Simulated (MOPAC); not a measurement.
# CH9FN2OSi2 (SMILES CO[SiH](N)[SiH](N)F): PM6-D3H4

Aim: the vertical ionisation energy of CH9FN2OSi2 at PM6-D3H4, from 2 runs. 

The calculation is run with MOPAC 23.2.5.

9 further runs of the same task are left out: 1 that didn't finish, 8 set aside as unsound or not needed.

## Step 1: Starting point

CH9FN2OSi2: 16 atoms, total charge 0, spin state singlet. As SMILES, `CO[SiH](N)[SiH](N)F`. The shape was relaxed beforehand at PM6-D3H4. This is one conformer, not always the lowest.

Bond lengths: C1–O2 1.402 Å, O2–Si3 1.567 Å, Si3–N4 1.723 Å, Si3–Si5 2.024 Å, Si5–N6 1.725 Å, Si5–F7 1.595 Å, C1–H8 1.115 Å, C1–H9 1.115 Å, C1–H10 1.114 Å, Si3–H11 1.476 Å, N4–H12 1.023 Å, N4–H13 1.022 Å, Si5–H14 1.478 Å, N6–H15 1.020 Å, N6–H16 1.022 Å. Some angles: C1–O2–Si3 172.4°, O2–Si3–N4 118.9°, O2–Si3–Si5 120.5°, N4–Si3–Si5 105.3°, Si3–Si5–N6 114.0°, Si3–Si5–F7 114.9°, N6–Si5–F7 112.4°, O2–C1–H8 106.3°, O2–C1–H9 106.6°, O2–C1–H10 107.0°.

## Step 2: Vibrational wavenumbers at PM6-D3H4

ch9fn2osi2.mop reads:

```
pm6-d3h4 thermo(200,600,200) singlet force aux(precision=6) threads=1
PM6-D3H4 frequencies
CO[SiH](N)[SiH](N)F
C     -0.664681 +1    -1.880141 +1    -1.928944 +1
O     -0.011120 +1    -0.971756 +1    -1.084981 +1
Si     0.720912 +1     0.173128 +1    -0.303731 +1
N      1.195408 +1     1.592745 +1    -1.157795 +1
Si    -0.002755 +1     0.831020 +1     1.468488 +1
N     -0.612415 +1    -0.422362 +1     2.485206 +1
F     -1.001199 +1     2.070100 +1     1.366519 +1
H     -0.289885 +1    -2.892275 +1    -1.650001 +1
H     -1.756262 +1    -1.768389 +1    -1.733225 +1
H     -0.394923 +1    -1.606560 +1    -2.974898 +1
H      1.959408 +1    -0.401022 +1     0.256382 +1
H      2.171509 +1     1.854635 +1    -1.314365 +1
H      0.543510 +1     2.240336 +1    -1.604524 +1
H      1.268924 +1     1.289742 +1     2.064850 +1
H     -1.510137 +1    -0.887220 +1     2.347072 +1
H     -0.135132 +1    -0.737765 +1     3.332206 +1
```

The run is started by

```bash
$ mopac ch9fn2osi2.mop
```

ch9fn2osi2.out:

```text
MOPAC v23.2.5
PM6-D3H4 CALCULATION RESULTS
[...]
           Empirical Formula: C H9 N2 O Si2 F  =    16 atoms
      MOLECULAR POINT GROUP   :   C1
[...]
 DIPOLE           X         Y         Z       TOTAL
 POINT-CHG.    -2.384    -1.039    -2.349     3.504
 HYBRID        -0.450     0.781     1.226     1.522
 SUM           -2.834    -0.258    -1.123     3.059
          GRADIENT NORM =   0.08431
[...]
          ZERO POINT ENERGY      65.117 KCAL/MOL
[...]
 FREQUENCY            47.67         Si 5 -- N  6         +15.1% (816.1%)      0.4%
[...]
 FREQUENCY            50.66         C  1 -- H 10         +29.6% (999.0%)      2.0%
[...]
 FREQUENCY          2755.66         N  6 -- H 16         +52.7% ( 75.2%)     98.3%
[...]
 FREQUENCY          2811.36         C  1 -- H  8         +33.7% ( 54.6%)     97.9%
[...]
 FREQUENCY          2876.92         N  4 -- H 13         +48.5% ( 67.4%)     99.0%
[...]
 FREQUENCY          2881.68         N  6 -- H 15         +50.1% ( 68.5%)     99.1%
[...]
   TEMP. (K)   PARTITION FUNCTION   H.O.F.    ENTHALPY  HEAT CAPACITY ENTROPY
                                   KCAL/MOL   CAL/MOLE    CAL/K/MOL  CAL/K/MOL
 298.00  VIB.     0.1342D+05                  5759.9065    34.4670    38.2152
         ROT.     0.5382D+06                   888.2803     2.9808    29.2039
         INT.     0.7220D+10                  6648.1868    37.4478    67.4191
         TRA.     0.1606D+28                  1480.4672     4.9680    40.7244
         TOT.                     -196.429    8128.6540    42.4158   108.1435
 200.00  VIB.     0.4845D+03                  2800.3940    25.6888    26.2890
         ROT.     0.2959D+06                   596.1613     2.9808    28.0152
[...]
           FORCE CONSTANT IN CARTESIAN COORDINATES (Millidynes/A)
    ATOM   CHEMICAL       X               Y               Z
   NUMBER   SYMBOL  FORCE CONSTANT  FORCE CONSTANT  FORCE CONSTANT
      1       C        6.797375        6.144490        6.136241
      2       O        8.773166        1.119110        1.016581
      3      Si        6.433608        5.976134        3.658939
      4       N        2.553869        7.272847        4.727927
      5      Si        4.129338        6.452948        5.019809
      6       N        4.401117        7.529252        2.570461
      7       F        0.311559        1.251361        2.345425
      8       H        1.104888        2.706225        1.698059
      9       H        1.113264        0.645593        3.744611
     10       H        1.125780        3.233769        1.141703
[...]
 * JOB ENDED NORMALLY *
[...]
```

Wall time 1.4 s (1 thread of AMD EPYC 7R43 (Zen 3), shared host).

## Step 3: The doublet cation: the energy at PM6-D3H4

input.mop reads:

```
DISP 1SCF CHARGE=1 PM6-D3H4 AUX(PRECISION=6) T=10M THREADS=1


C     -0.664681 +1    -1.880141 +1    -1.928944 +1
O     -0.011120 +1    -0.971756 +1    -1.084981 +1
Si     0.720912 +1     0.173128 +1    -0.303731 +1
N      1.195408 +1     1.592745 +1    -1.157795 +1
Si    -0.002755 +1     0.831020 +1     1.468488 +1
N     -0.612415 +1    -0.422362 +1     2.485206 +1
F     -1.001199 +1     2.070100 +1     1.366519 +1
H     -0.289885 +1    -2.892275 +1    -1.650001 +1
H     -1.756262 +1    -1.768389 +1    -1.733225 +1
H     -0.394923 +1    -1.606560 +1    -2.974898 +1
H      1.959408 +1    -0.401022 +1     0.256382 +1
H      2.171509 +1     1.854635 +1    -1.314365 +1
H      0.543510 +1     2.240336 +1    -1.604524 +1
H      1.268924 +1     1.289742 +1     2.064850 +1
H     -1.510137 +1    -0.887220 +1     2.347072 +1
H     -0.135132 +1    -0.737765 +1     3.332206 +1
```

The run is started by

```bash
$ mopac input.mop
```

input.out, shortened:

```text
MOPAC v23.2.5
PM6-D3H4 CALCULATION RESULTS
[...]
           Empirical Formula: C H9 N2 O Si2 F  =    16 atoms
      MOLECULAR POINT GROUP   :   C1
[...]
     SCF FIELD WAS ACHIEVED
[...]
                              SUM =        -15.66339 KCAL/MOL = FINAL HEAT OF FORMATION
          TOTAL ENERGY            =      -1509.82932 EV
          ELECTRONIC ENERGY       =      -5352.52362 EV
          CORE-CORE REPULSION     =       3842.69430 EV
          COSMO AREA              =        165.94 SQUARE ANGSTROMS
          COSMO VOLUME            =        162.16 CUBIC ANGSTROMS
          IONIZATION POTENTIAL    =         13.382650 EV
          ALPHA SOMO LUMO (EV)    =        -13.383 -5.049
          BETA  SOMO LUMO (EV)    =        -14.244 -7.676
          NO. OF ALPHA ELECTRONS  =         22
          NO. OF BETA  ELECTRONS  =         21
          MOLECULAR WEIGHT        =        140.2643         POINT GROUP:  C1
[...]
                             CARTESIAN COORDINATES
   1    C       -0.664681000    -1.880141000    -1.928944000
[...]
              NET ATOMIC CHARGES AND DIPOLE CONTRIBUTIONS
  ATOM NO.   TYPE          CHARGE      No. of ELECS.   s-Pop       p-Pop       d-Pop
    1          C          -0.112696        4.1127     1.11500     2.99770
    2          O          -0.423246        6.4232     1.61380     4.80945
    3         Si           0.573173        3.4268     1.02650     1.24708     1.15325
    4          N          -0.582979        5.5830     1.49181     4.09117
    5         Si           0.757217        3.2428     1.03817     1.14115     1.06346
    6          N          -0.597760        5.5978     1.48888     4.10888
    7          F          -0.307412        7.3074     1.93331     5.37410
    8          H           0.166543        0.8335     0.83346
    9          H           0.156433        0.8436     0.84357
   10          H           0.164619        0.8354     0.83538
   11          H           0.064708        0.9353     0.93529
   12          H           0.283494        0.7165     0.71651
[...]
 DIPOLE           X         Y         Z       TOTAL
 POINT-CHG.     2.708    -2.780    -0.167     3.884
 HYBRID        -1.512     0.728    -0.609     1.785
 SUM            1.196    -2.051    -0.776     2.498
[...]
                    (S**2)  =    0.757685
[...]
 * JOB ENDED NORMALLY *
[...]
```

It took 0.08 s on 1 thread of AMD EPYC 7R43 (Zen 3), shared host.

## Step 4: Outcome

Level: PM6-D3H4.

| quantity | value |
| --- | --- |
| run 2, PM6-D3H4: heat of formation | -196.4 kcal/mol |
| run 2, PM6-D3H4: lowest harmonic wavenumber | 48 cm⁻¹ |
| run 2, PM6-D3H4: highest harmonic wavenumber | 2882 cm⁻¹ |
| run 2, PM6-D3H4: zero-point energy | 272.5 kJ/mol |
| doublet cation: total energy | -55.48520 Eh |
| doublet cation: HOMO energy (over α and β) | -13.38 eV |
| doublet cation: LUMO energy (over α and β) | -7.68 eV |
| doublet cation: dispersion energy | -6.56 kJ/mol |
| doublet cation: heat of formation | -15.7 kcal/mol |
| doublet cation: ⟨S²⟩ | 0.758 |
| vertical ionisation energy (to the doublet cation) | 7.839 eV |

Removing an electron at fixed nuclei costs 7.84 eV (181 kcal/mol). All 42 modes (run 2, PM6-D3H4) are real, so the shape is a minimum at this level.
